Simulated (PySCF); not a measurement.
**GeH3 (SMILES [GeH3]) at FCI/STO-6G**

What is the vertical doublet–quartet gap of GeH3 at FCI/STO-6G? 

The results are computed with PySCF 2.14.0.

12 further runs of the same task are left out: 2 that didn't finish, 10 set aside as unsound or not needed.

**1. The system as given**

GeH3: 4 atoms, total charge 0, spin state doublet. SMILES: `[GeH3]`. Geometry: relaxed at PBE0-D4/def2-TZVP.

Bond lengths: Ge1–H2 1.539 Å, Ge1–H3 1.539 Å, Ge1–H4 1.539 Å. Angles: H2–Ge1–H3 111.1°, H2–Ge1–H4 111.1°, H3–Ge1–H4 111.1°.

**2. A single-point energy at FCI/STO-6G**

The input, input.py:

```python
# [GeH3]
from pyscf import gto, mcscf

system = gto.M(
    atom='''
Ge     0.405535    -0.237917    -0.471298
H      1.993661     0.207114     1.924308
H     -1.668250    -2.222129    -0.000189
H     -0.730946     2.252931    -1.452821
''',
    verbose=4,
    unit='bohr',
    max_memory=1860,
    spin=1,
    basis='sto-6g',
    charge=0,
)

myscf = system.ROHF()
myscf.conv_tol = 1e-10
myscf.kernel()
if not myscf.converged:
    myscf = myscf.newton().run(myscf.mo_coeff, myscf.mo_occ)

cas = mcscf.CASCI(myscf, myscf.mo_coeff.shape[-1] - 9, (system.nelec[0] - 9, system.nelec[1] - 9))  # full CI above the frozen core
cas.fix_spin_(ss=0.75)
cas.kernel()
etot = cas.e_tot
print(f'total energy: {etot:.8f} hartree')
```

Launch:

```
$ OMP_NUM_THREADS=1 python input.py
```

Standard output:

```text
PySCF version 2.14.0

[INPUT] num. atoms = 4
[INPUT] num. electrons = 35
[INPUT] charge = 0
[INPUT] spin (= nelec alpha-beta = 2S) = 1
[INPUT] symmetry False subgroup None
[INPUT] Mole.unit = bohr
[INPUT] Symbol           X                Y                Z      unit          X                Y                Z       unit  Magmom
[INPUT]  1 Ge     0.214599880230  -0.125900254490  -0.249400161152 AA    0.405535000000  -0.237917000000  -0.471298000000 Bohr   0.0
[INPUT]  2 H      1.054999967500   0.109600008862   1.018299940391 AA    1.993661000000   0.207114000000   1.924308000000 Bohr   0.0
[INPUT]  3 H     -0.882799882117  -1.175900026524  -0.000100014493 AA   -1.668250000000  -2.222129000000  -0.000189000000 Bohr   0.0
[INPUT]  4 H     -0.386799965613   1.192199742975  -0.768799764746 AA   -0.730946000000   2.252931000000  -1.452821000000 Bohr   0.0

nuclear repulsion = 33.6320952540818
number of shells = 11
number of NR pGTOs = 126
number of NR cGTOs = 21
basis = sto-6g
ecp = {}

******** <class 'pyscf.scf.rohf.ROHF'> ********
method = ROHF
initial guess = minao
damping factor = 0
level_shift factor = 0
DIIS = <class 'pyscf.scf.diis.CDIIS'>
diis_start_cycle = 1
diis_space = 8
diis_damp = 0
SCF conv_tol = 1e-10
SCF conv_tol_grad = None
SCF max_cycles = 50
direct_scf = True
direct_scf_tol = 1e-13
num. doubly occ = 17  num. singly occ = 1
Set gradient conv threshold to 1e-05
init E= -2063.44533302983
  HOMO = -0.303074721563526  LUMO = 0.148617181561946  gap/eV = 12.29116
cycle= 1 E= -2065.92956330956  delta_E= -2.48  |g|= 0.333  |ddm|=  1.5
  HOMO = 0.0234386990753811  LUMO = 0.503490129861415  gap/eV = 13.06286
cycle= 2 E= -2065.9747458255  delta_E= -0.0452  |g|= 0.0276  |ddm|= 0.407
  HOMO = -0.0236805302688918  LUMO = 0.502813815604781  gap/eV = 14.32664
cycle= 3 E= -2065.97517976044  delta_E= -0.000434  |g|= 0.00742  |ddm|= 0.0375
  HOMO = -0.0249188761575729  LUMO = 0.502891513846183  gap/eV = 14.36245
cycle= 4 E= -2065.97521604886  delta_E= -3.63e-05  |g|= 0.000945  |ddm|= 0.0136
  HOMO = -0.0246692356912531  LUMO = 0.502852458939868  gap/eV = 14.35460
cycle= 5 E= -2065.97521675435  delta_E= -7.05e-07  |g|= 0.000135  |ddm|= 0.00199
  HOMO = -0.024696624532151  LUMO = 0.502846976857737  gap/eV = 14.35519
cycle= 6 E= -2065.97521677585  delta_E= -2.15e-08  |g|= 1.9e-05  |ddm|= 0.000327
  HOMO = -0.0246981807321761  LUMO = 0.502846234051094  gap/eV = 14.35521
cycle= 7 E= -2065.9752167768  delta_E= -9.49e-10  |g|= 5.45e-06  |ddm|= 6.38e-05
  HOMO = -0.0246977611906483  LUMO = 0.502846546490062  gap/eV = 14.35521
cycle= 8 E= -2065.97521677688  delta_E= -8.05e-11  |g|= 6.02e-07  |ddm|= 2.38e-05
  HOMO = -0.0246978811558152  LUMO = 0.502846636083883  gap/eV = 14.35522
Extra cycle  E= -2065.97521677688  delta_E= 4.55e-13  |g|= 2.34e-07  |ddm|= 1.05e-06
converged SCF energy = -2065.97521677688

******** <class 'pyscf.mcscf.casci.CASCI'> ********
CAS (9e+8e, 12o), ncore = 9, nvir = 0
natorb = False
canonicalization = True
sorting_mo_energy = False
******** <class 'pyscf.fci.addons.SpinPenaltyFCISolver'> ********
max. cycles = 200
conv_tol = 1e-08
davidson only = True
linear dependence = 1e-12
level shift = 0.001
max iter space = 12
nroots = 1
pspace_size = 400
spin = None
Density matrix diagonal elements [1.98883078 1.99750799 1.99750825 1.99993429 1.9999343  1.99209493
 1.96925535 1.96925318 1.00000664 0.03376457 0.02595551 0.0259542 ]
CASCI converged
CASCI E = -2066.02904622454  E(CI) = -107.952105118403  S^2 = 0.7500000
total energy: -2066.02904622 hartree
```

Wall time 2.2 s (1 thread of Arm Neoverse V2, shared host); peak memory 0.14 GiB.

**3. The quartet at the same level**

The input, calc.py:

```python
from pyscf import gto, scf, mcscf

mol = gto.M(
    atom='''
Ge     0.405535    -0.237917    -0.471298
H      1.993661     0.207114     1.924308
H     -1.668250    -2.222129    -0.000189
H     -0.730946     2.252931    -1.452821
''',
    spin=3,
    unit='bohr',
    verbose=3,
    max_memory=1860,
    charge=0,
    basis='sto-6g',
)

hf = scf.ROHF(mol)
hf.conv_tol = 1e-10
hf.kernel()
if not hf.converged:
    hf = hf.newton().run(hf.mo_coeff, hf.mo_occ)

cas = mcscf.CASCI(hf, hf.mo_coeff.shape[-1] - 9, (mol.nelec[0] - 9, mol.nelec[1] - 9))  # full CI above the frozen core
cas.fix_spin_(ss=3.75)
cas.kernel()
etot = cas.e_tot
print('E(%s) = %.9f' % ('FCI', etot))
```

Launch:

```
$ OMP_NUM_THREADS=1 python calc.py
```

Standard output:

```text
converged SCF energy = -2065.55092979253
CASCI E = -2065.59411398072  E(CI) = -107.525767060266  S^2 = 3.7500000
E(FCI) = -2065.594113981
```

Wall time 3.3 s (1 thread of Arm Neoverse V2, shared host); peak memory 0.13 GiB.

**4. What came out**

Level: FCI/STO-6G, 9 core orbitals frozen.

| quantity | value |
| --- | --- |
| doublet: total energy | -2066.02905 Eh |
| doublet: dipole moment (Hartree–Fock density) | 0.49 D |
| doublet: correlation energy (9 core orbitals frozen) | -53.8 mEh |
| quartet: total energy | -2065.59411 Eh |
| quartet: dipole moment (Hartree–Fock density) | 0.83 D |
| quartet: correlation energy (9 core orbitals frozen) | -43.2 mEh |
| vertical energy of the quartet above the doublet | 11.835 eV |

What this shows: At this shape the quartet lies 11.84 eV (273 kcal/mol) above the doublet. In a minimal basis such a difference can be off by several eV, whatever the method. Mulliken charges (doublet) of the mean-field density run from -0.14 on H2 to +0.40 on Ge1.
